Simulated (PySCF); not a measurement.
**Solver options tried on AtC⁻ (triplet)**

Aim: find out which solver settings change the answer for AtC⁻ (triplet).

Computed with PySCF 2.14.0. Level: method and basis as typed in the scripts.

3 further runs of the same task are left out: 3 that didn't finish.

### Step 1. The system as given

AtC⁻ (triplet): 2 atoms, charge -1, spin multiplicity 3.

No contacts short enough for the rule that draws bonds.

### Step 2. The base run

input.py

```python
from pyscf import gto, scf

mol = gto.M(
    atom='At 0 0 0; C 0 0 2.57',
    basis='def2-svp',
    ecp={'At': 'def2-svp'},
    charge=-1,
    spin=2,
    verbose=4,
)
mf = scf.UHF(mol)
mf.kernel()
mf.dip_moment()
print('orbital energies (hartree):', [e[max(0, n-3):n+3].round(4) for e, n in zip(mf.mo_energy, mol.nelec)])
```

Started as:

```
$ OMP_NUM_THREADS=1 python input.py
```

The log of this run is left out.

In short: E(SCF) = -299.025879 Eh, 14 cycles, ⟨S²⟩ = 2.015.

The bond length is a typed value, not an optimised one. The dipole of an ion depends on the origin. The triplet is typed in the script; nothing here shows that it is the ground state.

### Step 3. Second-order solver on

Variant 1 changes second-order solver: off → on.

Edit input.py of step 2 so:

```diff
@@ -11,2 +11,3 @@
 mf = scf.UHF(mol)
+mf = mf.newton()
 mf.kernel()
```

Started as:

```
$ OMP_NUM_THREADS=1 python input.py
```

Log:

```text
PySCF version 2.14.0

[INPUT] verbose = 4
[INPUT] num. atoms = 2
[INPUT] num. electrons = 32
[INPUT] charge = -1
[INPUT] spin (= nelec alpha-beta = 2S) = 2
[INPUT] symmetry False subgroup None
[INPUT] Mole.unit = angstrom
[INPUT] Symbol           X                Y                Z      unit          X                Y                Z       unit  Magmom
[INPUT]  1 At     0.000000000000   0.000000000000   0.000000000000 AA    0.000000000000   0.000000000000   0.000000000000 Bohr   0.0
[INPUT]  2 C      0.000000000000   0.000000000000   2.570000000000 AA    0.000000000000   0.000000000000   4.856596140132 Bohr   0.0

nuclear repulsion = 30.8858294311284
number of shells = 16
number of NR pGTOs = 85
number of NR cGTOs = 40
basis = def2-svp
ecp = {'At': 'def2-svp'}

******** <class 'pyscf.soscf.newton_ah.SecondOrderUHF'> ********
method = SecondOrderUHF
initial guess = minao
damping factor = 0
level_shift factor = 0
DIIS = <class 'pyscf.scf.diis.CDIIS'>
diis_start_cycle = 1
diis_space = 8
diis_damp = 0
SCF conv_tol = 1e-09
SCF conv_tol_grad = None
SCF max_cycles = 50
direct_scf = True
direct_scf_tol = 1e-13
number electrons alpha = 17  beta = 15
******** <class 'pyscf.scf.uhf.UHF'> Newton solver flags ********
SCF tol = 1e-09
conv_tol_grad = None
max. SCF cycles = 50
direct_scf = True
direct_scf_tol = 1e-13
max_cycle_inner = 12
max_stepsize = 0.05
ah_start_tol = 1e+09
ah_level_shift = 0
ah_conv_tol = 1e-12
ah_lindep = 1e-14
ah_start_cycle = 1
ah_max_cycle = 40
ah_grad_trust_region = 2.5
kf_interval = 4
kf_trust_region = 5
canonicalization = True
Set conv_tol_grad to 3.16228e-05

[... the frontier-level lines of each cycle are left out ...]

Initial guess E= -297.880261164817  |g|= 1.40358
macro= 0  E= -298.873064622192  delta_E= -0.992803  |g|= 0.835871  3 KF 15 JK
macro= 1  E= -299.020717599371  delta_E= -0.147653  |g|= 0.105028  3 KF 19 JK
macro= 2  E= -299.025704066973  delta_E= -0.00498647  |g|= 0.0114091  3 KF 9 JK
macro= 3  E= -299.02587887687  delta_E= -0.00017481  |g|= 6.34415e-05  3 KF 12 JK
macro= 4  E= -299.02587887687  delta_E= -1.13687e-13  |g|= 7.1644e-06  1 KF 2 JK
Canonicalize SCF orbitals
macro X = 5  E=-299.02587887687  |g|= 7.1644e-06  total 14 KF 63 JK
converged SCF energy = -299.02587887687  <S^2> = 2.0152223  2S+1 = 3.0101311

WARN: System has nonzero charge -1; the dipole moment is origin-dependent.
Location of origin: [0. 0. 0.]

Dipole moment(X, Y, Z, Debye):  0.00000,  0.00000, -2.33224
orbital energies (hartree): [array([-0.1208, -0.1101, -0.0458,  0.2394,  0.6366,  0.7247]), array([-0.1161, -0.1122, -0.1039,  0.2795,  0.3331,  0.3597])]
```

It took 1.5 s on 1 thread of Arm Neoverse N1, shared host.

This run: E(SCF) = -299.025879 Eh (no change), 5 macro-iterations, ⟨S²⟩ = 2.015.

### Step 4. Initial guess 1e

Variant 2 changes initial guess: minao → 1e.

Edit input.py of step 2 so:

```diff
@@ -11,2 +11,3 @@
 mf = scf.UHF(mol)
+mf.init_guess = '1e'
 mf.kernel()
```

Started as:

```
$ OMP_NUM_THREADS=1 python input.py
```

Log:

```text
PySCF version 2.14.0

[INPUT] verbose = 4
[INPUT] num. atoms = 2
[INPUT] num. electrons = 32
[INPUT] charge = -1
[INPUT] spin (= nelec alpha-beta = 2S) = 2
[INPUT] symmetry False subgroup None
[INPUT] Mole.unit = angstrom
[INPUT] Symbol           X                Y                Z      unit          X                Y                Z       unit  Magmom
[INPUT]  1 At     0.000000000000   0.000000000000   0.000000000000 AA    0.000000000000   0.000000000000   0.000000000000 Bohr   0.0
[INPUT]  2 C      0.000000000000   0.000000000000   2.570000000000 AA    0.000000000000   0.000000000000   4.856596140132 Bohr   0.0

nuclear repulsion = 30.8858294311284
number of shells = 16
number of NR pGTOs = 85
number of NR cGTOs = 40
basis = def2-svp
ecp = {'At': 'def2-svp'}

******** <class 'pyscf.scf.uhf.UHF'> ********
method = UHF
initial guess = 1e
damping factor = 0
level_shift factor = 0
DIIS = <class 'pyscf.scf.diis.CDIIS'>
diis_start_cycle = 1
diis_space = 8
diis_damp = 0
SCF conv_tol = 1e-09
SCF conv_tol_grad = None
SCF max_cycles = 50
direct_scf = True
direct_scf_tol = 1e-13
number electrons alpha = 17  beta = 15
Set gradient conv threshold to 3.16228e-05
Initial guess from hcore.

[... the frontier-level lines of each cycle are left out ...]

init E= -287.315070371
cycle= 1 E= -272.501400958002  delta_E= 14.8  |g|= 6.21  |ddm|= 13.1
cycle= 2 E= -289.040258917147  delta_E= -16.5  |g|= 2.21  |ddm|= 15.2

cycle= 3 E= -288.4054510029  delta_E= 0.635  |g|= 2.77  |ddm|= 14.2
cycle= 4 E= -297.239236627394  delta_E= -8.83  |g|= 1.32  |ddm|=  5.4
cycle= 5 E= -298.735821605832  delta_E= -1.5  |g|= 0.486  |ddm|= 1.14
cycle= 6 E= -299.044864022964  delta_E= -0.309  |g|= 0.155  |ddm|= 0.819
cycle= 7 E= -299.077722308616  delta_E= -0.0329  |g|= 0.0684  |ddm|= 0.304
cycle= 8 E= -299.085649544531  delta_E= -0.00793  |g|= 0.0176  |ddm|= 0.21
cycle= 9 E= -299.086074251409  delta_E= -0.000425  |g|= 0.00829  |ddm|= 0.0389
cycle= 10 E= -299.086268761242  delta_E= -0.000195  |g|= 0.00361  |ddm|= 0.0307
cycle= 11 E= -299.086324799771  delta_E= -5.6e-05  |g|= 0.0019  |ddm|= 0.0172
cycle= 12 E= -299.086342671641  delta_E= -1.79e-05  |g|= 0.00109  |ddm|= 0.00981
cycle= 13 E= -299.086350209696  delta_E= -7.54e-06  |g|= 0.000822  |ddm|= 0.00687
cycle= 14 E= -299.086354716092  delta_E= -4.51e-06  |g|= 0.000679  |ddm|= 0.00528
cycle= 15 E= -299.086361018892  delta_E= -6.3e-06  |g|= 0.000214  |ddm|= 0.013
cycle= 16 E= -299.086361520292  delta_E= -5.01e-07  |g|= 5.11e-05  |ddm|= 0.00417
cycle= 17 E= -299.086361532634  delta_E= -1.23e-08  |g|= 1.2e-05  |ddm|= 0.000666
cycle= 18 E= -299.086361532853  delta_E= -2.2e-10  |g|= 3.31e-06  |ddm|= 3.37e-05
Extra cycle  E= -299.086361532872  delta_E= -1.85e-11  |g|= 1.63e-06  |ddm|= 7.34e-06
converged SCF energy = -299.086361532872  <S^2> = 2.028502  2S+1 = 3.0189415

WARN: System has nonzero charge -1; the dipole moment is origin-dependent.
Location of origin: [0. 0. 0.]

Dipole moment(X, Y, Z, Debye): -0.00000,  0.00000, -4.55656
orbital energies (hartree): [array([-0.1371, -0.1193, -0.1193,  0.2832,  0.6286,  0.7238]), array([-0.1336, -0.1336, -0.1239,  0.3414,  0.3621,  0.3621])]
```

Wall time 1.2 s (1 thread of Arm Neoverse N1, shared host).

Outcome: E(SCF) = -299.086362 Eh (-1.6458 eV from the base), 18 cycles, ⟨S²⟩ = 2.029.

### Step 5. Side by side

| run | E(SCF) (hartree) | from base (eV) | cycles | gap, α spin (eV) |
| --- | --- | --- | --- | --- |
| base | -299.025879 | 0 | 14 | 7.76 |
| second-order solver on | -299.025879 | 0.0000 | 5 macro | 7.76 |
| initial guess 1e | -299.086362 | -1.6458 | 18 | 10.95 |

Wall time on 1 thread of Arm Neoverse N1, shared host, start-up included: base 1.2 s; second-order solver on 1.5 s; initial guess 1e 1.2 s.

Distance from each run's final energy (log10 hartree) by cycle:

| run | cycle 1 | cycle 2 | cycle 3 | cycle 5 | cycle 8 | cycle 12 |
| --- | --- | --- | --- | --- | --- | --- |
| base | 0.1 | 0.2 | -0.9 | -2.6 | -5.2 | -8.8 |
| second-order solver on | -0.8 | -2.3 | -3.8 | < -11 | done | done |
| initial guess 1e | 1.4 | 1.0 | 1.0 | -0.5 | -3.1 | -4.7 |

In words: The SCF energy stays the same, to the digits that matter, with second-order solver on. With initial guess 1e the SCF ends in another solution, 1.65 eV lower: the path to self-consistency decides the state here.
